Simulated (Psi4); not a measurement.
**CH3Cl2Si (SMILES [CH2][SiH](Cl)Cl): UHF/6-31G(d) (spherical functions)**

What is the vertical doublet–quartet gap of CH3Cl2Si at UHF/6-31G* (spherical functions)? 

The calculation is run with Psi4 1.11.

### Step 1. The molecule

CH3Cl2Si has 7 atoms, charge 0, and is taken as a doublet. SMILES: `[CH2][SiH](Cl)Cl`. The coordinates come from a PBE0-D4/def2-TZVP relaxation. This is one conformer, not always the lowest.

Bond lengths: C1–Si2 1.823 Å, Si2–Cl3 2.049 Å, Si2–Cl4 2.049 Å, C1–H5 1.085 Å, C1–H6 1.085 Å, Si2–H7 1.475 Å. Angles: C1–Si2–Cl3 110.0°, C1–Si2–Cl4 110.0°, Cl3–Si2–Cl4 107.9°, C1–Si2–H7 112.5°, Cl3–Si2–H7 108.1°, Cl4–Si2–H7 108.2°, Si2–C1–H5 122.1°, Si2–C1–H6 122.1°, H5–C1–H6 115.8°.

### Step 2. Energy and gradient at UHF/6-31G(d) (spherical functions)

Contents of job.in:

```
memory 2200 MB

molecule m {
  0 2
  C     -0.692700     0.892600     0.197500
  Si     0.466300    -0.499500    -0.003900
  Cl     1.593800    -0.235400    -1.694300
  Cl    -0.574000    -2.252500    -0.209200
  H     -1.447700     1.127200    -0.545500
  H     -0.668800     1.540600     1.067500
  H      1.384500    -0.641000     1.142000
  symmetry c1
  no_reorient
  no_com
}

set basis 6-31G*
set reference uhf
set puream true
set e_convergence 1e-09
set d_convergence 1e-08
set scf_type pk
set maxiter 100

result, w = gradient("scf", return_wfn=True)
```

Run with:

```console
$ psi4 -n 1 job.in job.out
```

job.out (excerpt; [...] marks lines left out):

```text
[...]
  Running in c1 symmetry.
[...]
  Nuclear repulsion =  261.789143782980091
[...]
  Multiplicity = 2
[...]
  Nalpha       = 29
  Nbeta        = 28
[...]
    Number of basis functions: 74
[...]
   @UHF iter   1: -1247.50794054549169   -5.04512e-01   3.28837e-03 DIIS/ADIIS
[...]
   @UHF iter  13: -1247.55962798370251   -4.09273e-12   6.26354e-09 DIIS
[...]
   @S^2 Observed:                7.599526468E-01
[...]
    Orbital Energies [Eh]
    ---------------------
    Alpha Occupied:
       1A   -104.816288     2A   -104.816192     3A    -68.853555
       4A    -11.262331     5A    -10.558513     6A    -10.558417
       7A     -8.026799     8A     -8.026720     9A     -8.024149
      10A     -8.024051    11A     -8.023931    12A     -8.023833
      13A     -6.208287    14A     -4.315383    15A     -4.314255
      16A     -4.312553    17A     -1.127655    18A     -1.095547
      19A     -0.979447    20A     -0.713207    21A     -0.622058
      22A     -0.562196    23A     -0.560593    24A     -0.549729
      25A     -0.482978    26A     -0.481383    27A     -0.461910
      28A     -0.458265    29A     -0.413688
    Alpha Virtual:
[...]
  @UHF Final Energy: -1247.55962798370251
   => Energetics <=
    Nuclear Repulsion Energy =            261.7891437829800907
    One-Electron Energy =               -2245.9445183943730626
    Two-Electron Energy =                 736.5957466276904597
    Total Energy =                      -1247.5596279837025122
  UHF NO Occupations:
  HONO-2 :   27  A 1.9991270
  HONO-1 :   28  A 1.9967419
[...]
 Multipole Moments:
 ------------------------------------------------------------------------------------
     Multipole            Electronic (a.u.)      Nuclear  (a.u.)        Total (a.u.)
 ------------------------------------------------------------------------------------
 L = 1.  Multiply by 2.5417464519 to convert [e a0] to [Debye]
 Dipole X            :        -36.1329551           35.8605768           -0.2723783
 Dipole Y            :         79.9611744          -79.1887843            0.7723901
 Dipole Z            :         56.5214071          -55.8699419            0.6514652
 Magnitude           :                                                    1.0465100
[...]
  -Total Gradient:
     Atom            X                  Y                   Z
    ------   -----------------  -----------------  -----------------
       1        0.008165066648    -0.010101914255    -0.001873256304
       2       -0.007326647386     0.003003386323    -0.006501688885
       3       -0.002843992603    -0.000438341139     0.003173738399
       4        0.001818365099     0.003884154525    -0.000012090380
       5       -0.003994660891     0.000818795061    -0.004475507121
       6        0.000416726605     0.003390133098     0.004978020667
       7        0.003765142514    -0.000556213603     0.004710783614
[...]
```

Wall time 11 s (1 thread of Intel Xeon Platinum 8259CL at 2.50GHz (Skylake/Cascade Lake), shared host); peak memory 0.25 GiB.

### Step 3. The quartet

Contents of ch3cl2si.xyz:

```xyz
7
CH3Cl2Si
C     -0.692700     0.892600     0.197500
Si     0.466300    -0.499500    -0.003900
Cl     1.593800    -0.235400    -1.694300
Cl    -0.574000    -2.252500    -0.209200
H     -1.447700     1.127200    -0.545500
H     -0.668800     1.540600     1.067500
H      1.384500    -0.641000     1.142000
```

Contents of calc.py:

```python
import psi4

psi4.set_memory(2200000000)
psi4.set_num_threads(1)
psi4.core.set_output_file('psi4.out', False)

with open('ch3cl2si.xyz') as f:
    atoms = ''.join(f.readlines()[2:])
molecule = psi4.geometry('0 4\n' + atoms + 'symmetry c1')

psi4.set_options({
    'basis': '6-31G*',
    'reference': 'uhf',
    'puream': True,
    'e_convergence': 1e-09,
    'd_convergence': 1e-08,
    'scf_type': 'pk',
    'maxiter': 100,
})

result = psi4.gradient('scf')
print('gradient / Eh bohr^-1')
print(result.np.round(6))
```

Run with:

```console
$ python calc.py
```

psi4.out (excerpt; [...] marks lines left out):

```text
[...]
  Running in c1 symmetry.
[...]
  Nuclear repulsion =  261.789143782980091
[...]
  Multiplicity = 4
[...]
  Nalpha       = 30
  Nbeta        = 27
[...]
    Number of basis functions: 74
[...]
   @UHF iter   1: -1247.16115647466700   -1.57728e-01   3.08726e-03 DIIS/ADIIS
[...]
   @UHF iter  51: -1247.21847319431936   -9.29958e-11   7.19524e-09 DIIS
[...]
   @S^2 Observed:                3.788224938E+00
[...]
  @UHF Final Energy: -1247.21847319431936
   => Energetics <=
    Nuclear Repulsion Energy =            261.7891437829800907
    One-Electron Energy =               -2245.7679348657411538
    Two-Electron Energy =                 736.7603178884415911
    Total Energy =                      -1247.2184731943193583
  UHF NO Occupations:
  HONO-2 :   28  A 1.0000000
  HONO-1 :   29  A 1.0000000
[...]
 Multipole Moments:
 ------------------------------------------------------------------------------------
     Multipole            Electronic (a.u.)      Nuclear  (a.u.)        Total (a.u.)
 ------------------------------------------------------------------------------------
 L = 1.  Multiply by 2.5417464519 to convert [e a0] to [Debye]
 Dipole X            :          1.6252029           -1.9619314           -0.3367286
 Dipole Y            :         -4.0285698            4.9504236            0.9218539
 Dipole Z            :         -3.1238922            3.8587550            0.7348628
 Magnitude           :                                                    1.2260604
[...]
  -Total Gradient:
     Atom            X                  Y                   Z
    ------   -----------------  -----------------  -----------------
       1        0.007107546989    -0.020658400754    -0.017114291492
       2        0.004944356087     0.007372622214     0.018100819472
       3       -0.047179987885    -0.039156876158     0.052644097716
       4        0.056114114962     0.057210234901    -0.017183259744
       5       -0.004969556527     0.003723766819    -0.002048295607
       6        0.002848482297     0.002869071762     0.007603516270
       7       -0.018864955940    -0.011360418794    -0.042002586613
[...]
```

Standard output:

```text
gradient / Eh bohr^-1
[[ 0.007108 -0.020658 -0.017114]
 [ 0.004944  0.007373  0.018101]
 [-0.04718  -0.039157  0.052644]
 [ 0.056114  0.05721  -0.017183]
 [-0.00497   0.003724 -0.002048]
 [ 0.002848  0.002869  0.007604]
 [-0.018865 -0.01136  -0.042003]]
```

Run time: 12 s. Hardware: 1 thread of Intel Xeon Platinum 8259CL at 2.50GHz (Skylake/Cascade Lake), shared host; peak memory 0.25 GiB.

### Step 4. Results

At UHF/6-31G* (spherical functions):

| quantity | value |
| --- | --- |
| doublet: total energy | -1247.55963 Eh |
| doublet: dipole moment | 2.66 D |
| doublet: HOMO energy (highest over α and β) | -11.26 eV |
| doublet: LUMO energy (lowest over α and β) | 1.56 eV |
| doublet: ⟨S²⟩ | 0.760 |
| doublet: largest force on an atom | 0.675 eV/Å |
| quartet: total energy | -1247.21847 Eh |
| quartet: dipole moment | 3.12 D |
| quartet: HOMO energy (highest over α and β) | -3.25 eV |
| quartet: ⟨S²⟩ | 3.788 |
| quartet: largest force on an atom | 4.214 eV/Å |
| vertical energy of the quartet above the doublet | 9.283 eV |

What this shows: At this shape the quartet lies 9.28 eV (896 kJ/mol) above the doublet. The largest force (doublet) is 0.67 eV/Å: the shape isn't a stationary point for this species at this level.
